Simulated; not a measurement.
# Pt: a trial structure relaxed

Aim: relax Pt from this start, C type (R-3m, No. 166), and see where it ends.

Method: DFT PBE, scalar-relativistic, plane waves, PAW.

## Step 1: The starting structure

It takes space group R-3m (No. 166, trigonal). Conventional cell: a = 2.655 Å, b = 2.655 Å, c = 36.108 Å, α = 90.00°, β = 90.00°, γ = 120.00°. Pt (site symmetry 3m) is surrounded by 3 Pt at 1.53 Å.

Structure file:

```
Pt
1.0
     1.32772    0.76656   12.03588
    -1.32772    0.76656   12.03588
     0.00000   -1.53312   12.03588
Pt
4
Direct
  0.05000 0.05000 0.05000
  0.95000 0.95000 0.95000
  0.28300 0.28300 0.28300
  0.71700 0.71700 0.71700
```

## Step 2: Quick check of gap, pressure and forces

input.yaml

```yaml
crystal:
  lattice:
    - [1.3277240926, 0.7665618622, 12.0358781539]
    - [-1.3277240926, 0.7665618622, 12.0358781539]
    - [0.0, -1.5331237245, 12.0358781539]
  atoms:
    - { symbol: Pt, position: [0.05, 0.05, 0.05] }
    - { symbol: Pt, position: [0.95, 0.95, 0.95] }
    - { symbol: Pt, position: [0.283, 0.283, 0.283] }
    - { symbol: Pt, position: [0.717, 0.717, 0.717] }
basis:
  ecutwfc: 420
kpoints:
  mp_grid: { grid: [9, 9, 9] }
hamiltonian:
  xc: pbe
scf:
  occupations: { method: gaussian, width: 0.1 }
  lower_state_search: "off"
output:
  forces: true
  stress: true
  eigenvalues: true
```

Output (excerpt; [...] marks lines left out):

```text
[...]
SCF converged after 10 iterations
Free energy (F): -49865.555619 eV
[...]
E sigma→0 (E₀):  -49865.549675 eV
Entropy (-TS):   -0.011889 eV (-2.972 meV/atom)
Fermi energy:    21.476029 eV
[...]
--- Forces (eV/Å), atoms counted from 1 ---
  atom   1  Pt    -0.00000000     0.00000000    -2.51406831
  atom   2  Pt     0.00000000    -0.00000000     2.51406831
  atom   3  Pt    -0.00000000     0.00000000    -3.47020513
  atom   4  Pt     0.00000000    -0.00000000     3.47020513
[...]
--- Stress (GPa, compression-positive) ---
     1686.214700       0.000000       0.000000
        0.000000    1686.214700       0.000000
        0.000000       0.000000       7.688727
  P = ⅓ Tr σ = 1126.7060 GPa (11267.060 kbar)
--- Band table (eV; the first three rows and the last of 85) ---
[...]
```

Wall time 5.5 s (4 threads of an x86-64 CPU, shared host); peak memory 0.55 GiB.

The probe gives pressure 1126.7 GPa, largest force 3.47 eV/Å, gap on this mesh none (metal). With stress or forces this large, a rough relaxation on a coarse mesh goes ahead of the careful one.

## Step 3: Rough relaxation on the coarse mesh

Edit input.yaml of step 2 so:

```diff
@@ -23 +23,6 @@
   eigenvalues: true
+relax:
+  adjacent_minimum: "off"
+  f_tol: 0.04
+  max_steps: 70
+  cell: { stress_tol: 0.4 }
```

Output:

```text
Warning: RAYON_NUM_THREADS=4 ignored (pool sized by the plan → 4); use --threads N
basis.fft_grid_basis auto: the FFT boxes are laid along the combinations [[1, 0, -1], [0, 1, -1], [0, 0, 1]] of the cell's own vectors, 2.655, 2.655 and 12.133 Å long. The dense box has 18×18×90 points. Along the cell's own vectors, as sized, it would have 90×90×90, 25.00 times as many. Of the 12 symmetry operations that the crystal satisfies within crystal.symmetry.tolerance (time reversal apart; of a slab, those that keep its plane) the dense box along the cell's own vectors carries 12, and the one as laid loses 8 of those. basis.fft_grid_basis: typed keeps the cell's own vectors: state it where this run's energies or levels are differenced outside the engine with another run's, or held beside a run that keeps those vectors.
Engine: dft, x86_64-unknown-linux-gnu
Pseudopotentials: kind: paw
Pseudopotential: Pt, paw, valence charge 18, recommended cutoff 420 eV (normal), Pt.paw
Functional definition: PBE
  parameter kappa = 0.804
  parameter beta = 0.06672455060314922
  exchange = pbe_x(kappa = kappa, mu = beta*pi^2/3)
  correlation = pbe_c(beta = beta)
Crystal: 4 atoms, lattice volume = 73.499 Å³
Basis set: ecut = 420 eV, 1457 PW (Γ), FFT grids on a1−a3, a2−a3, a3, exchange–correlation on 36×36×180 points (8 copies of the dense FFT grid, shifted against one another)
Bands: 44, of which v1, the nominal top of the filled ones, is band 36 counted from 1 (35 counted from 0)
Symmetry: 12 space group operations
Space group: R-3m (ITA 166), of the structure as read, at distance tolerance 4.2e-5 Å
k-points: 85 of 729
Non-local potential: Pt, projectors of the file, l = 0: 3, l = 1: 2, l = 2: 2, l = 3: 1
PAW form: soft (Blöchl's): semilocal exchange-correlation on the pseudo side does not see the compensation charge
PAW one-centre angular grid: Pt, 590 points (default); XC on 64 Gauss nodes
Initial density: superposition of atomic densities (neutral atoms: chi_scale 0, normalization atom), corrected by the library's trained network
Initial wavefunctions: pseudopotential atomic-orbital guess
Functional: x = pbe(κ = 0.804, μ = 0.2195149727645171), c = pbe(β = 0.06672455060314922)
SCF iter   1: F=—  HF=-49869.166460 eV  |F-HF|=—  |Δ(HF+E_count)|=         —  Δρ=9.33e-2  dr2=2.14e1  ethr=1.77e-3  ⟨swp⟩=9.4  Hψ=21553  notcnv=0  defer=26
preconditioner: auto → LDOS  [metal: Δε(μ)=0.045 eV  Ē_g=16.886 eV  σ=0.100 eV  W_gap=0.24  n_scr=10 (ndim 8)  ℏωp=27.4 eV  f_vac=0.400  D(μ)=0.59/eV (n_scr^D=4)  β→1.0]
SCF iter   2: F=—  HF=-49888.392506 eV  |F-HF|=—  |Δ(HF+E_count)|=    1.92e1  Δρ=1.93e-1  dr2=1.59e2  ethr=1.77e-3  ⟨swp⟩=8.7  Hψ=16173  notcnv=0  defer=187  recentre
SCF iter   3: F=—  HF=-49866.370655 eV  |F-HF|=—  |Δ(HF+E_count)|=    2.20e1  Δρ=4.91e-2  dr2=4.33e0  ethr=1.77e-3  ⟨swp⟩=6.8  Hψ=14009  notcnv=0  defer=187
SCF iter   4: F=—  HF=-49865.538860 eV  |F-HF|=—  |Δ(HF+E_count)|=   8.32e-1  Δρ=1.05e-2  dr2=5.33e-2  ethr=1.77e-3  ⟨swp⟩=4.8  Hψ=8282  notcnv=0  defer=189
SCF iter   5: F=—  HF=-49865.552569 eV  |F-HF|=—  |Δ(HF+E_count)|=   1.37e-2  Δρ=2.25e-3  dr2=6.96e-3  ethr=7.40e-5  ⟨swp⟩=3.2  Hψ=7478  notcnv=0  defer=168
SCF iter   6: F=—  HF=-49865.555661 eV  |F-HF|=—  |Δ(HF+E_count)|=   3.09e-3  Δρ=5.36e-4  dr2=5.63e-4  ethr=9.66e-6  ⟨swp⟩=3.1  Hψ=6651  notcnv=0  defer=167
SCF iter   7: F=—  HF=-49865.555649 eV  |F-HF|=—  |Δ(HF+E_count)|=   1.17e-5  Δρ=1.77e-4  dr2=1.29e-4  ethr=7.82e-7  ⟨swp⟩=2.2  Hψ=5247  notcnv=0  defer=167
SCF iter   8: F=—  HF=-49865.555639 eV  |F-HF|=—  |Δ(HF+E_count)|=   1.04e-5  Δρ=5.43e-5  dr2=6.40e-6  ethr=1.79e-7  ⟨swp⟩=2.3  Hψ=5296  notcnv=0  defer=167
SCF iter   9: F=—  HF=-49865.555619 eV  |F-HF|=—  |Δ(HF+E_count)|=   1.93e-5  Δρ=2.16e-5  dr2=1.16e-6  ethr=8.89e-9  ⟨swp⟩=2.3  Hψ=5411  notcnv=0  defer=167
SCF iter  10: F=-49865.555619 eV  HF=-49865.555619 eV  |F-HF|=3.11e-8  |Δ(HF+E_count)|=   6.90e-8  Δρ=5.92e-6  dr2=4.21e-8  ethr=1.39e-10  ⟨swp⟩=16.1  Hψ=26822  notcnv=0
SCF 1 converged in 10 iterations: F = -49865.555619 eV  dr2 = 4.21e-8
relax step   1: F+E_penalty+E_count = -49865.55561919 eV  Δ(F+E_penalty+E_count) = +0.000e0 eV  max|allowed force component| = 3.470e0 eV/Å  Δτ_max = 0.0000 Å  P = +1126.706 GPa  Ω = 73.499 Å³  (10 SCF iters, dr2 threshold 1.00e-7 eV, accepted)
[... from here on, the SCF cycles and remarks between the steps are left out ...]
relax step   2: F+E_penalty+E_count = -49929.99804310 eV  Δ(F+E_penalty+E_count) = -6.444e1 eV  max|allowed force component| = 3.160e0 eV/Å  Δτ_max = 0.0035 Å  P = +777.840 GPa  Ω = 80.859 Å³  energy of the carried Pulay correction = -3.266e-2 eV  (8 SCF iters, dr2 threshold 4.00e-7 eV, accepted)
relax step   3: F+E_penalty+E_count = -49976.57513898 eV  Δ(F+E_penalty+E_count) = -4.658e1 eV  max|allowed force component| = 3.519e0 eV/Å  Δτ_max = 0.0065 Å  P = +536.063 GPa  Ω = 88.571 Å³  energy of the carried Pulay correction = -6.373e-2 eV  (7 SCF iters, dr2 threshold 4.00e-7 eV, accepted)
relax step   4: F+E_penalty+E_count = -50010.36455827 eV  Δ(F+E_penalty+E_count) = -3.379e1 eV  max|allowed force component| = 4.088e0 eV/Å  Δτ_max = 0.0129 Å  P = +369.784 GPa  Ω = 96.682 Å³  energy of the carried Pulay correction = -9.340e-2 eV  (8 SCF iters, dr2 threshold 4.00e-7 eV, accepted)
relax step   5: F+E_penalty+E_count = -50034.93940549 eV  Δ(F+E_penalty+E_count) = -2.457e1 eV  max|allowed force component| = 5.124e0 eV/Å  Δτ_max = 0.0218 Å  P = +251.006 GPa  Ω = 105.136 Å³  energy of the carried Pulay correction = -1.215e-1 eV  (7 SCF iters, dr2 threshold 4.00e-7 eV, accepted)
relax step   6: F+E_penalty+E_count = -50052.48608361 eV  Δ(F+E_penalty+E_count) = -1.755e1 eV  max|allowed force component| = 7.056e0 eV/Å  Δτ_max = 0.0410 Å  P = +159.766 GPa  Ω = 113.922 Å³  energy of the carried Pulay correction = -1.481e-1 eV  (8 SCF iters, dr2 threshold 4.00e-7 eV, accepted)
relax step   7: F+E_penalty+E_count = -50069.23335089 eV  Δ(F+E_penalty+E_count) = -1.675e1 eV  max|allowed force component| = 1.367e1 eV/Å  Δτ_max = 0.2000 Å  P = +77.907 GPa  Ω = 120.795 Å³  energy of the carried Pulay correction = -1.673e-1 eV  (9 SCF iters, dr2 threshold 4.00e-7 eV, accepted)
relax step   8: F+E_penalty+E_count = -50076.94949403 eV  Δ(F+E_penalty+E_count) = -7.716e0 eV  max|allowed force component| = 7.085e0 eV/Å  Δτ_max = 0.1396 Å  P = +14.730 GPa  Ω = 130.993 Å³  energy of the carried Pulay correction = -1.935e-1 eV  (8 SCF iters, dr2 threshold 4.00e-7 eV, accepted)
relax step   9: F+E_penalty+E_count = -50078.39797450 eV  Δ(F+E_penalty+E_count) = -1.448e0 eV  max|allowed force component| = 4.506e0 eV/Å  Δτ_max = 0.1071 Å  P = -9.776 GPa  Ω = 134.939 Å³  energy of the carried Pulay correction = -2.030e-1 eV  (8 SCF iters, dr2 threshold 4.00e-7 eV, accepted)
relax step  10: F+E_penalty+E_count = -50079.98027280 eV  Δ(F+E_penalty+E_count) = -1.582e0 eV  max|allowed force component| = 5.263e0 eV/Å  Δτ_max = 0.2000 Å  P = -9.479 GPa  Ω = 128.267 Å³  energy of the carried Pulay correction = -1.868e-1 eV  (9 SCF iters, dr2 threshold 4.00e-7 eV, accepted)
relax step  11: F+E_penalty+E_count = -50080.77005965 eV  Δ(F+E_penalty+E_count) = -7.898e-1 eV  max|allowed force component| = 4.541e0 eV/Å  Δτ_max = 0.1092 Å  P = -19.417 GPa  Ω = 128.307 Å³  energy of the carried Pulay correction = -1.869e-1 eV  (9 SCF iters, dr2 threshold 4.00e-7 eV, accepted)
relax step  12: F+E_penalty+E_count = -50082.21991621 eV  Δ(F+E_penalty+E_count) = -1.450e0 eV  max|allowed force component| = 2.938e0 eV/Å  Δτ_max = 0.1937 Å  P = -28.798 GPa  Ω = 126.028 Å³  energy of the carried Pulay correction = -1.811e-1 eV  (9 SCF iters, dr2 threshold 4.00e-7 eV, accepted)
relax step  13: F+E_penalty+E_count = -50084.04581051 eV  Δ(F+E_penalty+E_count) = -1.826e0 eV  max|allowed force component| = 2.536e0 eV/Å  Δτ_max = 0.2000 Å  P = -23.000 GPa  Ω = 116.493 Å³  energy of the carried Pulay correction = -1.555e-1 eV  (8 SCF iters, dr2 threshold 4.00e-7 eV, accepted)
relax step  14: F+E_penalty+E_count = -50086.12879249 eV  Δ(F+E_penalty+E_count) = -2.083e0 eV  max|allowed force component| = 1.574e0 eV/Å  Δτ_max = 0.1654 Å  P = -17.287 GPa  Ω = 108.702 Å³  energy of the carried Pulay correction = -1.326e-1 eV  (8 SCF iters, dr2 threshold 4.00e-7 eV, accepted)
relax step  15: F+E_penalty+E_count = -50087.50417682 eV  Δ(F+E_penalty+E_count) = -1.375e0 eV  max|allowed force component| = 1.364e0 eV/Å  Δτ_max = 0.1111 Å  P = -13.800 GPa  Ω = 101.433 Å³  energy of the carried Pulay correction = -1.095e-1 eV  (9 SCF iters, dr2 threshold 4.00e-7 eV, accepted)
relax step  16: F+E_penalty+E_count = -50088.79188509 eV  Δ(F+E_penalty+E_count) = -1.288e0 eV  max|allowed force component| = 6.320e-1 eV/Å  Δτ_max = 0.0997 Å  P = -16.006 GPa  Ω = 96.175 Å³  energy of the carried Pulay correction = -9.162e-2 eV  (7 SCF iters, dr2 threshold 4.00e-7 eV, accepted)
relax step  17: F+E_penalty+E_count = -50089.86199320 eV  Δ(F+E_penalty+E_count) = -1.070e0 eV  max|allowed force component| = 9.709e-2 eV/Å  Δτ_max = 0.0561 Å  P = -12.046 GPa  Ω = 89.033 Å³  energy of the carried Pulay correction = -6.549e-2 eV  (8 SCF iters, dr2 threshold 4.00e-7 eV, accepted)
relax step  18: F+E_penalty+E_count = -50090.68270801 eV  Δ(F+E_penalty+E_count) = -8.207e-1 eV  max|allowed force component| = 3.817e-1 eV/Å  Δτ_max = 0.0408 Å  P = -4.873 GPa  Ω = 82.431 Å³  energy of the carried Pulay correction = -3.924e-2 eV  (8 SCF iters, dr2 threshold 4.00e-7 eV, accepted)
relax step  19: F+E_penalty+E_count = -50090.96674848 eV  Δ(F+E_penalty+E_count) = -2.840e-1 eV  max|allowed force component| = 2.251e-1 eV/Å  Δτ_max = 0.2000 Å  P = -0.380 GPa  Ω = 76.284 Å³  energy of the carried Pulay correction = -1.273e-2 eV  (9 SCF iters, dr2 threshold 4.00e-7 eV, accepted)
relax step  20: F+E_penalty+E_count = -50091.02665067 eV  Δ(F+E_penalty+E_count) = -5.990e-2 eV  max|allowed force component| = 1.558e-1 eV/Å  Δτ_max = 0.1651 Å  P = +1.561 GPa  Ω = 72.798 Å³  energy of the carried Pulay correction = +3.283e-3 eV  (8 SCF iters, dr2 threshold 4.00e-7 eV, accepted)
relax step  21: F+E_penalty+E_count = -50091.15781901 eV  Δ(F+E_penalty+E_count) = -1.312e-1 eV  max|allowed force component| = 3.679e-1 eV/Å  Δτ_max = 0.1954 Å  P = +0.854 GPa  Ω = 69.549 Å³  energy of the carried Pulay correction = +1.892e-2 eV  (9 SCF iters, dr2 threshold 4.00e-7 eV, accepted)
relax step  22: F+E_penalty+E_count = -50091.46077778 eV  Δ(F+E_penalty+E_count) = -3.030e-1 eV  max|allowed force component| = 8.430e-1 eV/Å  Δτ_max = 0.1926 Å  P = +0.051 GPa  Ω = 66.608 Å³  energy of the carried Pulay correction = +3.369e-2 eV  (8 SCF iters, dr2 threshold 4.00e-7 eV, accepted)
relax step  23: F+E_penalty+E_count = -50091.81512838 eV  Δ(F+E_penalty+E_count) = -3.544e-1 eV  max|allowed force component| = 5.055e-1 eV/Å  Δτ_max = 0.2000 Å  P = +1.089 GPa  Ω = 64.385 Å³  energy of the carried Pulay correction = +4.529e-2 eV  (7 SCF iters, dr2 threshold 4.00e-7 eV, accepted)
relax step  24: F+E_penalty+E_count = -50091.86679373 eV  Δ(F+E_penalty+E_count) = -5.167e-2 eV  max|allowed force component| = 3.647e-1 eV/Å  Δτ_max = 0.0996 Å  P = +1.115 GPa  Ω = 63.889 Å³  energy of the carried Pulay correction = +4.792e-2 eV  (7 SCF iters, dr2 threshold 4.00e-7 eV, accepted)
relax step  25: F+E_penalty+E_count = -50091.88196180 eV  Δ(F+E_penalty+E_count) = -1.517e-2 eV  max|allowed force component| = 8.177e-2 eV/Å  Δτ_max = 0.0406 Å  P = -0.642 GPa  Ω = 64.445 Å³  energy of the carried Pulay correction = +4.497e-2 eV  (6 SCF iters, dr2 threshold 4.00e-7 eV, accepted)
relax step  26: F+E_penalty+E_count = -50091.88456985 eV  Δ(F+E_penalty+E_count) = -2.608e-3 eV  max|allowed force component| = 3.879e-3 eV/Å  Δτ_max = 0.0086 Å  P = -0.040 GPa  Ω = 64.248 Å³  energy of the carried Pulay correction = +4.601e-2 eV  (6 SCF iters, dr2 threshold 4.00e-7 eV, accepted)
relax step  27: F+E_penalty+E_count = -50091.88243929 eV  Δ(F+E_penalty+E_count) = +2.131e-3 eV  max|allowed force component| = 2.702e-3 eV/Å  Δτ_max = 0.0000 Å  P = -0.834 GPa  Ω = 64.248 Å³  stress off target by 8.58e-1 GPa  SCF on the basis re-selected at this cell (its energy is not comparable with the rows above)  (6 SCF iters)
relax step  28: F+E_penalty+E_count = -50091.88314982 eV  Δ(F+E_penalty+E_count) = -7.105e-4 eV  max|allowed force component| = 2.306e-3 eV/Å  Δτ_max = 0.0004 Å  P = +0.035 GPa  Ω = 64.008 Å³  energy of the carried Pulay correction = +1.057e-4 eV  (6 SCF iters, dr2 threshold 4.00e-7 eV, accepted)
relax step  29: F+E_penalty+E_count = -50091.88303905 eV  Δ(F+E_penalty+E_count) = +1.108e-4 eV  max|allowed force component| = 2.311e-3 eV/Å  Δτ_max = 0.0000 Å  P = +0.038 GPa  Ω = 64.008 Å³  stress off target by 5.64e-2 GPa  SCF on the basis re-selected at this cell (its energy is not comparable with the rows above)  (7 SCF iters)
basis re-selected at this cell: Δ(F+E_penalty+E_count) = +1.108e-4 eV, ΔP = +0.003 GPa vs the last step (what re-selecting the basis moved, of the pressure what is left beyond the Pulay correction that the steps carried, after the strain that the cell walked since its last selection, with what the two solves' SCF thresholds leave and, on support functions, any second-order correction that the steps lacked; it is no measure of the basis error at this ecutwfc). This SCF's stress stands 5.64e-2 GPa from its target on what of the cell is left free (relax.cell.stress_tol is 4.00e-1 GPa) and its largest allowed force component is 2.31e-3 eV/Å (relax.f_tol is 4.00e-2 eV/Å): within both
SCF converged after 7 iterations
Free energy (F): -50091.883039 eV
Harris-Foulkes:  -50091.883039 eV  (|F-HF|=7.28e-12)
Internal energy: -50091.849915 eV  (E = F + TS)
E sigma→0 (E₀):  -50091.866477 eV
Entropy (-TS):   -0.033124 eV (-8.281 meV/atom)
Fermi energy:    21.617332 eV
--- Per-component energies (eV) ---
  E_band       = -626.107713
  E_kinetic    = 2548.259950
  E_local      = -6258.168659  (includes V_loc(G=0)·N_el)
  E_nonlocal   = 799.082922
  E_hartree    = 2324.404454
  E_xc         = -1046.306256
  E_vxc        = -1210.230421  (∫ρ·V_xc dr)
  E_paw        = -37815.807989  (= ΣΔE_a)
  E_vpaw       = -1153.861202  (= ΣTr[D̂ρ^β])
  E_aug_tail   = 0.000784  (compensation charges beyond the density's cutoff)
  E_ewald      = -10643.315121
  E_smearing   = -0.033124  (= −TS)
  E_closure    = 0.000000  (closes the sum)
  Σ components = -50091.883039   (vs F -50091.883039, Δ=0.00e0)
--- Forces (eV/Å), atoms counted from 1 ---
  atom   1  Pt    -0.00000000     0.00000000    -0.00133995
  atom   2  Pt     0.00000000    -0.00000000     0.00133995
  atom   3  Pt     0.00000000    -0.00000000     0.00231076
  atom   4  Pt     0.00000000     0.00000000    -0.00231076
  max |Σ_I F_I| component: 2.89e-18 eV/Å
--- Stress (GPa, compression-positive) ---
        0.056368       0.000000       0.000000
        0.000000       0.056368       0.000000
        0.000000       0.000000       0.000927
  P = ⅓ Tr σ = 0.0379 GPa (0.379 kbar)
--- Band table (eV; the first three rows and the last of 85) ---
  k-point 0: bands = ["-76.7256", "-76.7164", "-76.7137", "-76.7015", "-31.0584", "-30.8615", "-30.8515", "-30.8092", "-30.8092", "-30.7927", "-30.7927", "-30.7488", "-30.7488", "-30.7307", "-30.7307", "-30.6799", "11.9844", "13.4890", "13.7428", "14.6020", "16.6634", "17.5623", "17.9302", "18.1200", "18.1200", "18.1632", "18.1632", "18.4170", "18.4170", "18.4889", "18.4889", "20.1379", "20.1379", "20.1691", "20.1691", "20.7474", "21.1998", "21.1998", "21.4206", "21.4206", "26.0079", "32.2514", "32.7732", "36.5094"]
[... 3 lines left out ...]
--- Relaxed structure (27 steps of the walk, 27 accepted, 2 SCFs on fresh bases) ---
  F+E_penalty+E_count = -50091.88303905 eV   max|allowed force component| = 2.311e-3 eV/Å   (the final SCF, on the basis selected at the relaxed cell)
  cell:  # Å, volume = 64.0080 Å³
    - [1.3706990114837085, 0.7913734432444521, 9.834664790936898]
    - [-1.3706990114837085, 0.7913734432444521, 9.834664790936898]
    - [-6.5443703946489e-32, -1.5827468865297594, 9.83466479093361]
  atoms:
    - { symbol: Pt, position: [0.04425970537230645, 0.04425970537230645, 0.044259705372306404] }
    - { symbol: Pt, position: [0.9557402946276939, 0.9557402946276939, 0.9557402946276939] }
    - { symbol: Pt, position: [0.20778787006865815, 0.20778787006865815, 0.20778787006865762] }
    - { symbol: Pt, position: [0.7922121299313416, 0.7922121299313416, 0.792212129931342] }
```

Wall time 1.8 min (4 threads of an x86-64 CPU, shared host); peak memory 0.61 GiB.

Relaxation path:

```
step  E - E(step 1) (eV/cell)  largest force component (eV/Å)  pressure (GPa)  volume (Å³)
   1                   0.0000                          3.4702         1126.71        73.50
   2                 -64.4424                          3.1599          777.84        80.86
   3                -111.0195                          3.5185          536.06        88.57
   4                -144.8089                          4.0878          369.78        96.68
   5                -169.3838                          5.1240          251.01       105.14
   6                -186.9305                          7.0564          159.77       113.92
   7                -203.6777                         13.6734           77.91       120.79
   8                -211.3939                          7.0850           14.73       130.99
   9                -212.8424                          4.5063           -9.78       134.94
  10                -214.4247                          5.2626           -9.48       128.27
  11                -215.2144                          4.5405          -19.42       128.31
  12                -216.6643                          2.9379          -28.80       126.03
  13                -218.4902                          2.5359          -23.00       116.49
  14                -220.5732                          1.5740          -17.29       108.70
  15                -221.9486                          1.3644          -13.80       101.43
  16                -223.2363                          0.6320          -16.01        96.17
  17                -224.3064                          0.0971          -12.05        89.03
  18                -225.1271                          0.3817           -4.87        82.43
  19                -225.4111                          0.2251           -0.38        76.28
  20                -225.4710                          0.1558            1.56        72.80
  21                -225.6022                          0.3679            0.85        69.55
  22                -225.9052                          0.8430            0.05        66.61
  23                -226.2595                          0.5055            1.09        64.38
  24                -226.3112                          0.3647            1.12        63.89
  25                -226.3263                          0.0818           -0.64        64.44
  26                -226.3290                          0.0039           -0.04        64.25
  27                -226.3268                          0.0027           -0.83        64.25
  28                -226.3275                          0.0023            0.04        64.01
  29                -226.3274                          0.0023            0.04        64.01
```

Step 1 is the start. Steps 27, 29 each repeat the geometry before them on a plane-wave basis chosen anew, so the energy can jump there without any move.

Lengths and angles in the start's conventional setting:

|  | before | after | change |
| --- | --- | --- | --- |
| a (Å) | 2.655 | 2.741 | +3.2 % |
| b (Å) | 2.655 | 2.741 | +3.2 % |
| c (Å) | 36.108 | 29.504 | -18.3 % |
| volume (Å³/atom) | 18.37 | 16.00 | -12.9 % |
| shortest distance (Å) | 1.533 | 2.612 | +70.3 % |
| space group (0.01 Å) | R-3m | R-3m | same |

Forces and stress were held to the start's 12 operations: a distortion of lower symmetry was not tested.

[end of part 1 of 2]
